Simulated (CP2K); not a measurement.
**Two attempts at CH5ClOSi (SMILES CO[SiH2]Cl)**

Wanted: a single-point energy of CH5ClOSi, PDG.

The results are computed with CP2K 2026.2.

4 further runs of the same task are left out: 1 that didn't finish, 3 set aside as unsound or not needed.

## Step 1: The system as given

CH5ClOSi has 9 atoms, charge 0, and is taken as a singlet. SMILES: `CO[SiH2]Cl`. The coordinates come from a PBE0-D4/def2-TZVP relaxation. This is one conformer, not always the lowest.

Bond lengths: C1–O2 1.412 Å, O2–Si3 1.626 Å, Si3–Cl4 2.057 Å, C1–H5 1.090 Å, C1–H6 1.094 Å, C1–H7 1.096 Å, Si3–H8 1.474 Å, Si3–H9 1.483 Å. Some angles: C1–O2–Si3 124.4°, O2–Si3–Cl4 111.0°, O2–C1–H5 108.0°, O2–C1–H6 110.9°, O2–C1–H7 111.5°, O2–Si3–H8 106.8°, O2–Si3–H9 111.2°, Cl4–Si3–H8 108.7°, Cl4–Si3–H9 106.0°, H5–C1–H6 108.9°.

## Step 2: The input as first written

The input, job.inp:

```
&GLOBAL
  PROJECT_NAME job
  RUN_TYPE ENERGY
  PRINT_LEVEL MEDIUM
&END GLOBAL

&FORCE_EVAL
  METHOD QUICKSTEP
  &DFT
    CHARGE 0
    MULTIPLICITY 1
    &QUICKSTEP
      METHOD PDG
      EPS_DEFAULT 1.0E-10
      &SE
        &COULOMB
          CUTOFF [angstrom] 50
          RC_RANGE [angstrom] 0
        &END COULOMB
        &EXCHANGE
          CUTOFF [angstrom] 50
          RC_RANGE [angstrom] 0
        &END EXCHANGE
      &END SE
    &END QS
    ! cluster boundary conditions
    &POISSON
      PERIODIC NONE
      POISSON_SOLVER ANALYTIC
    &END POISSON
    &SCF
      SCF_GUESS ATOMIC
      EPS_SCF 1.0E-07
      MAX_SCF 80
      ADDED_MOS 4
      &DIAGONALIZATION
        ALGORITHM STANDARD
      &END DIAGONALIZATION
      &MIXING
        METHOD DIRECT_P_MIXING
        ALPHA 0.4
      &END MIXING
    &END SCF
    &PRINT
      &MOMENTS
        PERIODIC F
        REFERENCE COM
        MAX_MOMENT 1
      &END MOMENTS
      &MO ON
        ENERGIES T
        OCCUPATION_NUMBERS T
        NDIGITS 6
        &EACH
          QS_SCF 0
        &END EACH
        ADD_LAST NUMERIC
      &END MO
      &HIRSHFELD OFF
      &END HIRSHFELD
    &END PRINT
  &END DFT
  &SUBSYS
    ! vacuum box
    &CELL
      ABC [angstrom] 15.9 16.1 15
      PERIODIC NONE
    &END CELL
    &COORD
      C     -0.841000     0.987400     0.447000
      O      0.418200     0.685500    -0.117200
      Si     0.891200    -0.804900    -0.562600
      Cl     0.958100    -2.072600     1.056300
      H     -0.939900     2.072400     0.489700
      H     -0.920800     0.584000     1.460600
      H     -1.659100     0.583600    -0.159700
      H      2.251500    -0.671700    -1.115300
      H     -0.069600    -1.410100    -1.515800
    &END COORD
    &TOPOLOGY
      &CENTER_COORDINATES
      &END CENTER_COORDINATES
    &END TOPOLOGY
  &END SUBSYS
&END FORCE_EVAL
```

Started as:

```
$ OMP_NUM_THREADS=1 cp2k.psmp job.inp > job.out
```

What it wrote:

```text
Possible matches for unknown subsection

 QUICKSTEP

   keyword UKS in section %__ROOT__%FORCE_EVAL%DFT score:  104
   keyword MULTIP in section %__ROOT__%FORCE_EVAL%DFT score:  104
   keyword ROKS in section %__ROOT__%FORCE_EVAL%DFT score:  103
   enum MULLIKEN in section %__ROOT__%FORCE_EVAL%DFT for keyword PLUS_U_METHOD score:  103
   keyword SUBCELLS in section %__ROOT__%FORCE_EVAL%DFT score:  103

 *******************************************************************************
 *   ___                                                                       *
 *  /   \                                                                      *
 * [ABORT]                                                                     *
 *  \___/               unknown subsection QUICKSTEP of section DFT            *
 *    |                                                                        *
 *  O/|                                                                        *
 * /| |                                                                        *
 * / \                                               input/input_parsing.F:192 *
 *******************************************************************************

 ===== Routine Calling Stack =====

            4 section_vals_parse
            3 section_vals_parse
            2 section_vals_parse
            1 read_input

Program received signal SIGABRT: Process abort signal.

Backtrace for this error:
#0  0x518aaaf3f957 in ???
#1  0x518acb7f4cac in __pthread_kill_implementation
#2  0x518acb79bfb7 in raise
#3  0x518acb785d37 in abort
#4  0x518aab612d83 in ???
#5  0x518aab614297 in ???
#6  0x518aab783e77 in ???
#7  0x518aab7838f7 in ???
#8  0x518aab7838f7 in ???
#9  0x518aab059807 in ???
#10  0x518aab8c4e8b in ???
#11  0x518aab8c9d0b in ???
#12  0x518aaafe0db3 in ???
#13  0x518aaafdef13 in ???
#14  0x518acb786573 in __libc_start_call_main
#15  0x518acb786657 in __libc_start_main_impl
#16  0x518aaafdf06f in ???
#17  0xffffffffffffffff in ???
```

Run time: 0.48 s. Hardware: 1 thread of Arm Neoverse N1, shared host; peak memory 0.13 GiB.

## Step 3: Diagnosis

The input was rejected.

The telling line is `\___/               unknown subsection QUICKSTEP of section DFT`. The fault: unknown section.

## Step 4: The mended input

The input, run.inp:

```
&GLOBAL
  PROJECT_NAME run
  RUN_TYPE ENERGY
  PRINT_LEVEL MEDIUM
&END GLOBAL

&FORCE_EVAL
  METHOD Quickstep
  &DFT
    &QS
      METHOD PDG
      EPS_DEFAULT 1.0E-10
      &SE
        &COULOMB
          CUTOFF [angstrom] 50
          RC_RANGE [angstrom] 0
        &END COULOMB
        &EXCHANGE
          CUTOFF [angstrom] 50
          RC_RANGE [angstrom] 0
        &END EXCHANGE
      &END SE
    &END QS
    &POISSON
      PERIODIC NONE
      POISSON_SOLVER ANALYTIC
    &END POISSON
    &SCF
      SCF_GUESS ATOMIC
      EPS_SCF 1.0E-07
      MAX_SCF 80
      ADDED_MOS 4
      &DIAGONALIZATION
        ALGORITHM STANDARD
      &END DIAGONALIZATION
      &MIXING
        METHOD DIRECT_P_MIXING
        ALPHA 0.4
      &END MIXING
    &END SCF
    &PRINT
      &MOMENTS
        PERIODIC F
        REFERENCE COM
        MAX_MOMENT 1
      &END MOMENTS
      &MO ON
        ENERGIES T
        OCCUPATION_NUMBERS T
        NDIGITS 6
        &EACH
          QS_SCF 0
        &END EACH
        ADD_LAST NUMERIC
      &END MO
      &HIRSHFELD OFF
      &END HIRSHFELD
    &END PRINT
  &END DFT
  &SUBSYS
    &CELL
      ABC 15.9 16.1 15
      PERIODIC NONE
    &END CELL
    &COORD
      C     -0.841000     0.987400     0.447000
      O      0.418200     0.685500    -0.117200
      Si     0.891200    -0.804900    -0.562600
      Cl     0.958100    -2.072600     1.056300
      H     -0.939900     2.072400     0.489700
      H     -0.920800     0.584000     1.460600
      H     -1.659100     0.583600    -0.159700
      H      2.251500    -0.671700    -1.115300
      H     -0.069600    -1.410100    -1.515800
    &END COORD
    &TOPOLOGY
      &CENTER_COORDINATES
      &END CENTER_COORDINATES
    &END TOPOLOGY
  &END SUBSYS
&END FORCE_EVAL
```

Started as:

```
$ OMP_NUM_THREADS=1 cp2k.psmp -i run.inp > run.out 2>&1
```

What it wrote:

```text
CP2K| version string:                                       CP2K version 2026.2
[...]
 GLOBAL| Method name                                                        CP2K
[...]
 GLOBAL| Run type                                                         ENERGY
[...]
                             - Atoms:                                          9
[...]
                             - Spherical basis functions:                     21
[...]
 Number of electrons:                                                         26
[...]
     1 P_Mix/Diag. 0.40E+00    0.0     0.82214946       -26.9510758608 -2.70E+01
[...]
    17 DIIS/Diag.  0.58E-07    0.0     0.00000010       -32.1746298445 -3.06E-13
  *** SCF run converged in    17 steps ***
  Core-core repulsion energy [eV]:                           1478.03468350881917
  Core Hamiltonian energy [eV]:                             -1355.01696684070498
  Two-electron integral energy [eV]:                        -1997.06783962096370
  Electronic energy [eV]:                                   -2353.55088665118683
  Total energy [eV]:                                         -875.51620314236754
  Atomic reference energy [eV]:                               871.02139473487364
  Heat of formation [kcal/mol]:                              -103.65275248862410
[...]
 SE_DIPOLE| Moment [Debye]          0.97652988      -1.10592519       1.97996022
 SE_DIPOLE| Derivative [a.u.]       0.00000000       0.00000000       0.00000000
 ENERGY| Total FORCE_EVAL ( QS ) energy [hartree]            -32.174629844539169
[...]
```

Run time: 0.44 s. Hardware: 1 thread of Arm Neoverse N1, shared host; peak memory 0.14 GiB.

## Step 5: Summary of results

Level: PDG.

| quantity | value |
| --- | --- |
| total energy | -32.17463 Eh |
| dipole moment (of the density that the program reports) | 2.47 D |
| HOMO energy (Hartree–Fock orbitals) | -9.96 eV |
| LUMO energy (Hartree–Fock orbitals) | 0.89 eV |
| HOMO–LUMO gap (Hartree–Fock orbitals) | 10.85 eV |
| heat of formation | -103.7 kcal/mol |
